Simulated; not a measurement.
**ZrTi2C3: properties of a relaxed candidate**

The task, for ZrTi2C3: see whether it has a gap, which orbitals make up the states near it and how charge is shared, tighten the relaxation and test it by its phonons.

Method: DFT PBE, scalar-relativistic, plane waves, PAW.

2 further runs of the same task are left out: 1 that didn't finish, 1 set aside as unsound or not needed. Runs told in other sessions of the task aren't counted.

**1. The starting structure**

The structure is tetragonal, space group I4/mmm (No. 139). Conventional cell: a = 3.176 Å, b = 3.176 Å, c = 13.373 Å, α = 90.00°, β = 90.00°, γ = 90.00°. Zr (site symmetry 4/mmm) has 6 C at 2.25 to 2.30 Å in its first shell of neighbours. Around Ti (site symmetry 4mm) lie 6 C at 2.11 to 2.28 Å. C (site symmetry 4mm) has 5 Ti at 2.11 to 2.25 Å and 1 Zr at 2.30 Å in its first shell of neighbours. C (site symmetry 4/mmm) is surrounded by 4 Zr at 2.25 Å and 2 Ti at 2.28 Å.

Coordinates:

```
Zr Ti C
1.0
    -1.58780    1.58780    6.68661
     1.58780   -1.58780    6.68661
     1.58780    1.58780   -6.68661
Zr Ti C
1 2 3
Direct
  0.00000 0.00000 0.00000
  0.67046 0.67046 0.00000
  0.32954 0.32954 0.00000
  0.82791 0.82791 0.00000
  0.50000 0.50000 0.00000
  0.17209 0.17209 0.00000
```

It is the end of an earlier relaxation with the same method, from a generated guess; it is a trial structure. At a tolerance of 0.05 Å it has space group I4/mmm (No. 139); it has 11.24 Å³/atom, an uncorrected energy of -0.76 eV/atom over the elements.

**2. Bands, states and charges**

Contents of input.yaml:

```yaml
crystal:
  lattice:
    - [-1.5878027, 1.5878027, 6.6866059]
    - [1.5878027, -1.5878027, 6.6866059]
    - [1.5878027, 1.5878027, -6.6866059]
  atoms:
    - { symbol: Zr, position: [0.0, 0.0, 0.0] }
    - { symbol: Ti, position: [0.670457, 0.670457, 0.0] }
    - { symbol: Ti, position: [0.329543, 0.329543, 0.0] }
    - { symbol: C, position: [0.827913, 0.827913, 0.0] }
    - { symbol: C, position: [0.5, 0.5, 0.0] }
    - { symbol: C, position: [0.172087, 0.172087, 0.0] }
basis:
  ecutwfc: 420
kpoints:
  mp_grid: { grid: [16, 16, 16] }
  band_path:
    path:
      - [[0.0, 0.0, 0.0], [0.0, 0.0, 0.5], [0.25, 0.25, 0.25], [0.0, 0.5, 0.0], [0.0, 0.0, 0.0], [0.5, 0.5, -0.5], [0.26409684, 0.73590316, -0.26409684]]
      - [[-0.26409684, 0.26409684, 0.26409684], [0.0, 0.0, 0.0]]
      - [[0.0, 0.0, 0.5], [-0.02819367, 0.02819367, 0.5]]
      - [[0.5, 0.5, -0.02819367], [0.5, 0.5, -0.5]]
    npoints: 14
hamiltonian:
  xc: pbe
scf:
  occupations: { method: gaussian, width: 0.1 }
  n_extra_bands: 15
output:
  forces: true
  stress: true
  eigenvalues: true
  populations: true
  dos: { projected: true, de: 0.02, nscf_kmesh: { grid: [20, 20, 20] } }
  bader: true
```

Command:

```bash
dft run input.yaml --threads 4 --pin off --max-ram 8192MiB --backend cpu --events-out ev --progress --plain --runs-dir out
```

The program printed:

```text
Warning: RAYON_NUM_THREADS=4 ignored (pool sized by the plan → 4); use --threads N
basis.fft_grid_basis auto: the FFT boxes are laid along the combinations [[1, 0, 1], [0, 1, 1], [0, 0, 1]] of the cell's own vectors, 3.176, 3.176 and 7.054 Å long. The dense box has 24×24×48 points. Along the cell's own vectors, as sized, it would have 48×48×48, 4.00 times as many. Of the 16 symmetry operations that the crystal satisfies within crystal.symmetry.tolerance (time reversal apart; of a slab, those that keep its plane) the dense box along the cell's own vectors carries 16, and the one as laid loses 12 of those. basis.fft_grid_basis: typed keeps the cell's own vectors: state it where this run's energies or levels are differenced outside the engine with another run's, or held beside a run that keeps those vectors.
scf.n_extra_bands = 15 over 24 filled bands (N_el = 48.0): the run solves 39 bands
Engine: dft, x86_64-unknown-linux-gnu
Pseudopotentials: kind: paw
Pseudopotential: Zr, paw, valence charge 12, recommended cutoff 420 eV (normal), Zr.paw
Pseudopotential: Ti, paw, valence charge 12, recommended cutoff 420 eV (normal), Ti.paw
Pseudopotential: C, paw, valence charge 4, recommended cutoff 420 eV (normal), C.paw
Functional definition: PBE
  parameter kappa = 0.804
  parameter beta = 0.06672455060314922
  exchange = pbe_x(kappa = kappa, mu = beta*pi^2/3)
  correlation = pbe_c(beta = beta)
Crystal: 6 atoms, lattice volume = 67.431 Å³
Basis set: ecut = 420 eV, 1331 PW (Γ), FFT grids on a1+a3, a2+a3, a3, exchange–correlation on 48×48×96 points (8 copies of the dense FFT grid, shifted against one another)
Bands: 39, of which v1, the nominal top of the filled ones, is band 24 counted from 1 (23 counted from 0)
Symmetry: 16 space group operations
Space group: I4/mmm (ITA 139), of the structure as read, at distance tolerance 4.1e-5 Å
k-points: 349 of 4096
Non-local potential: Zr, projectors of the file, l = 0: 3, l = 1: 2, l = 2: 2, l = 3: 2
Non-local potential: Ti, projectors of the file, l = 0: 3, l = 1: 2, l = 2: 3, l = 3: 1
Non-local potential: C, projectors of the file, l = 0: 2, l = 1: 2, l = 2: 1
PAW form: soft (Blöchl's): semilocal exchange-correlation on the pseudo side does not see the compensation charge
PAW one-centre angular grid: Zr, 590 points (default); XC on 64 Gauss nodes
PAW one-centre angular grid: Ti, 590 points (default); XC on 64 Gauss nodes
PAW one-centre angular grid: C, 110 points (default); XC on 64 Gauss nodes
Initial density: superposition of atomic densities (neutral atoms: chi_scale 0, normalization atom), corrected by the library's trained network
Initial wavefunctions: pseudopotential atomic-orbital guess
Functional: x = pbe(κ = 0.804, μ = 0.2195149727645171), c = pbe(β = 0.06672455060314922)
SCF iter   1: F=—  HF=-9940.584388 eV  |F-HF|=—  |Δ(HF+E_count)|=         —  Δρ=5.33e-3  dr2=5.83e-2  ethr=1.77e-3  ⟨swp⟩=5.3  Hψ=48297  notcnv=0  defer=298
preconditioner: auto → Kerker (q_TF=auto, 2.578 Å⁻¹)  [metal: Δε(μ)=0.002 eV  Ē_g=8.687 eV  σ=0.100 eV  W_gap=0.01  n_scr=20 (ndim 8)  ℏωp=22.2 eV  f_vac=0.000  D(μ)=0.90/eV (n_scr^D=2)]
SCF iter   2: F=—  HF=-9940.580201 eV  |F-HF|=—  |Δ(HF+E_count)|=   4.19e-3  Δρ=3.16e-3  dr2=2.52e-2  ethr=1.21e-4  ⟨swp⟩=1.0  Hψ=16403  notcnv=0  defer=417
SCF iter   3: F=—  HF=-9940.577158 eV  |F-HF|=—  |Δ(HF+E_count)|=   3.04e-3  Δρ=4.63e-4  dr2=6.93e-4  ethr=5.25e-5  ⟨swp⟩=1.9  Hψ=12106  notcnv=0  defer=417
SCF iter   4: F=—  HF=-9940.577048 eV  |F-HF|=—  |Δ(HF+E_count)|=   1.09e-4  Δρ=1.52e-4  dr2=2.46e-5  ethr=1.44e-6  ⟨swp⟩=2.0  Hψ=13441  notcnv=0  defer=417
SCF iter   5: F=—  HF=-9940.577050 eV  |F-HF|=—  |Δ(HF+E_count)|=   1.69e-6  Δρ=3.51e-5  dr2=1.33e-6  ethr=5.14e-8  ⟨swp⟩=2.0  Hψ=14242  notcnv=0  defer=417
SCF iter   6: F=-9940.577050 eV  HF=-9940.577050 eV  |F-HF|=2.22e-8  |Δ(HF+E_count)|=   9.95e-8  Δρ=9.66e-6  dr2=6.15e-8  ethr=2.08e-10  ⟨swp⟩=8.7  Hψ=59857  notcnv=0
SCF 1 converged in 6 iterations: F = -9940.577050 eV  dr2 = 6.15e-8
NSCF: frozen V_eff on 130 k-points
NSCF: frozen V_eff on 641 k-points
SCF converged after 6 iterations
Free energy (F): -9940.577050 eV
Harris-Foulkes:  -9940.577050 eV  (|F-HF|=2.22e-8)
Internal energy: -9940.572398 eV  (E = F + TS)
E sigma→0 (E₀):  -9940.574724 eV
Entropy (-TS):   -0.004652 eV (-0.775 meV/atom)
Fermi energy:    14.533893 eV
--- Per-component energies (eV) ---
  E_band       = -280.578636
  E_kinetic    = 1146.084519
  E_local      = -2206.192585  (includes V_loc(G=0)·N_el)
  E_nonlocal   = 168.678924
  E_hartree    = 833.287335
  E_xc         = -505.882685
  E_vxc        = -620.429028  (∫ρ·V_xc dr)
  E_paw        = -5342.153474  (= ΣΔE_a)
  E_vpaw       = -435.293535  (= ΣTr[D̂ρ^β])
  E_aug_tail   = 0.000254  (compensation charges beyond the density's cutoff)
  E_ewald      = -4034.394687
  E_smearing   = -0.004652  (= −TS)
  E_closure    = 0.000000  (closes the sum)
  Σ components = -9940.577050   (vs F -9940.577050, Δ=0.00e0)
--- Forces (eV/Å), atoms counted from 1 ---
  atom   1  Zr     0.00000000     0.00000000     0.00000000
  atom   2  Ti     0.00000000     0.00000000     0.00052794
  atom   3  Ti     0.00000000     0.00000000    -0.00052794
  atom   4  C     -0.00000000    -0.00000000    -0.00037439
  atom   5  C     -0.00000000     0.00000000     0.00000000
  atom   6  C     -0.00000000     0.00000000     0.00037439
  max |Σ_I F_I| component: 3.47e-18 eV/Å
--- Stress (GPa, compression-positive) ---
       -0.003029      -0.000000      -0.000000
       -0.000000      -0.003029      -0.000000
        0.000000      -0.000000       0.003854
  P = ⅓ Tr σ = -0.0007 GPa (-0.007 kbar)
--- Band table (eV; the first three rows and the last of 349) ---
  k-point 0: bands = ["-42.2043", "-42.1619", "-33.1260", "-18.5244", "-18.4150", "-18.4150", "-18.3437", "-18.3341", "-18.3341", "-11.3832", "-11.0224", "-11.0224", "2.6112", "4.1692", "4.6680", "10.8322", "11.0318", "13.2937", "13.4831", "13.9349", "13.9349", "14.3223", "14.3223", "15.3439", "15.3635", "15.3635", "15.8368", "15.8624", "15.8624", "16.1330", "16.3998", "16.7448", "18.1085", "18.1085", "18.7300", "19.8353", "19.8353", "20.3600", "22.5764"]
  k-point 1: bands = ["-42.2023", "-42.1615", "-33.1213", "-18.5236", "-18.4264", "-18.4215", "-18.3405", "-18.3389", "-18.3367", "-11.3770", "-11.0514", "-11.0453", "2.7262", "4.2857", "4.7435", "10.8140", "10.9519", "12.9415", "12.9817", "13.5708", "13.8163", "14.5252", "14.5824", "14.7786", "14.9492", "14.9764", "15.2843", "16.3060", "16.3434", "16.3709", "17.1243", "17.2076", "18.0630", "18.1148", "19.4622", "19.7783", "19.8832", "20.4920", "22.7640"]
  k-point 2: bands = ["-42.1968", "-42.1605", "-33.1080", "-18.5223", "-18.4491", "-18.4401", "-18.3577", "-18.3527", "-18.3262", "-11.3597", "-11.1305", "-11.1100", "3.0452", "4.6006", "4.9475", "10.7233", "10.7492", "12.3369", "12.5694", "12.8218", "12.9135", "13.1774", "14.5202", "14.5320", "14.7961", "15.5306", "15.6511", "16.4436", "16.9070", "17.1486", "17.6631", "17.8027", "18.1441", "18.5644", "19.6403", "19.9739", "20.5025", "20.8338", "23.2528"]
  k-point 348: bands = ["-42.2042", "-42.1620", "-33.1260", "-18.5265", "-18.4155", "-18.4155", "-18.3412", "-18.3336", "-18.3336", "-11.3858", "-11.0224", "-11.0224", "3.3088", "3.4184", "4.4561", "11.7123", "12.2726", "12.3912", "12.8830", "14.0163", "14.0163", "14.3281", "14.3281", "14.5135", "14.6459", "14.6459", "14.6693", "16.1837", "16.6698", "17.2443", "17.2443", "17.7323", "17.7323", "18.7585", "18.7909", "19.3062", "19.3062", "19.8341", "21.9682"]
--- Löwdin populations: 6 sites ---
  site symbol       q [e]
     0     Zr     11.3369
     1     Ti     11.1118
     2     Ti     11.1118
     3      C      4.7886
     4      C      4.7188
     5      C      4.7886
  spilling = 0.002993 (of n_electrons = 48.000000)
--- Bader charges: 6 sites ---
  site symbol  charge [e]  shift [e]
     0     Zr      1.8825     0.0012
     1     Ti      1.6956     0.0007
     2     Ti      1.6956     0.0007
     3      C     -1.7368     0.0008
     4      C     -1.8001     0.0010
     5      C     -1.7368     0.0008
  estimated error of the sums over rays = 5.4e-4 e
```

Wall time 24 s (4 threads of Intel Xeon 6975P-C (Granite Rapids), shared host); peak memory 1.3 GiB.

Site by site:

```csv
atom,Löwdin electrons,Bader charge (e),Bader volume (Å³)
Zr1,11.34,+1.88,11.0
Ti2,11.11,+1.70,8.5
Ti3,11.11,+1.70,8.5
C4,4.79,-1.74,13.2
C5,4.72,-1.80,12.9
C6,4.79,-1.74,13.2
```

From bands.tsv, the levels nearest the Fermi level at the path's corners, in eV from the Fermi level:

| point | band 21 | band 22 | band 23 | band 24 | band 25 | band 26 | band 27 | band 28 |
| --- | --- | --- | --- | --- | --- | --- | --- | --- |
| Γ | -0.60 | -0.21 | -0.21 | 0.81 | 0.83 | 0.83 | 1.30 | 1.33 |
| X | -2.12 | -1.80 | -1.60 | -0.04 | 0.14 | 1.68 | 2.06 | 2.85 |
| P | -1.74 | -1.74 | -0.97 | -0.84 | 0.72 | 0.72 | 2.85 | 2.85 |
| N | -2.81 | -2.60 | -2.48 | -2.19 | 2.11 | 2.42 | 2.44 | 2.69 |
| Γ | -0.60 | -0.21 | -0.21 | 0.81 | 0.83 | 0.83 | 1.30 | 1.33 |
| M | -0.52 | -0.21 | -0.21 | -0.02 | 0.11 | 0.11 | 0.14 | 1.65 |
| S | -2.73 | -2.62 | -2.44 | -2.30 | 2.14 | 2.42 | 2.52 | 2.64 |
| S0 | -2.73 | -2.62 | -2.44 | -2.30 | 2.14 | 2.42 | 2.52 | 2.64 |
| Γ | -0.60 | -0.21 | -0.21 | 0.81 | 0.83 | 0.83 | 1.30 | 1.33 |
| X | -2.12 | -1.80 | -1.60 | -0.04 | 0.14 | 1.68 | 2.06 | 2.85 |
| R | -2.06 | -1.80 | -1.65 | 0.01 | 0.05 | 1.67 | 2.05 | 2.95 |
| G | -2.06 | -1.80 | -1.65 | 0.01 | 0.05 | 1.67 | 2.05 | 2.95 |
| M | -0.52 | -0.21 | -0.21 | -0.02 | 0.11 | 0.11 | 0.14 | 1.65 |

States per cell in windows of 1 eV, from dos.tsv and pdos.tsv (zero at the Fermi level):

| from | to | total | Zr 4d | Ti 3d | C 2p |
| --- | --- | --- | --- | --- | --- |
| -8 | -7 | 0.00 | 0.00 | 0.00 | 0.00 |
| -7 | -6 | 0.00 | 0.00 | 0.00 | 0.00 |
| -6 | -5 | 0.35 | 0.06 | 0.06 | 0.16 |
| -5 | -4 | 2.09 | 0.30 | 0.39 | 1.07 |
| -4 | -3 | 3.15 | 0.38 | 0.55 | 1.87 |
| -3 | -2 | 7.52 | 1.04 | 2.24 | 3.95 |
| -2 | -1 | 3.65 | 0.49 | 1.26 | 1.78 |
| -1 | 0 | 1.25 | 0.14 | 0.37 | 0.70 |
| 0 | 1 | 1.40 | 0.18 | 0.68 | 0.50 |
| 1 | 2 | 2.92 | 0.32 | 2.04 | 0.47 |
| 2 | 3 | 5.72 | 0.41 | 4.46 | 0.69 |
| 3 | 4 | 4.62 | 0.50 | 3.02 | 0.90 |
| 4 | 5 | 4.65 | 1.75 | 1.64 | 0.89 |
| 5 | 6 | 4.28 | 1.27 | 1.37 | 1.15 |

Below -8 eV lie 30 or so more states.

(Part 1 of 3 ends here.)
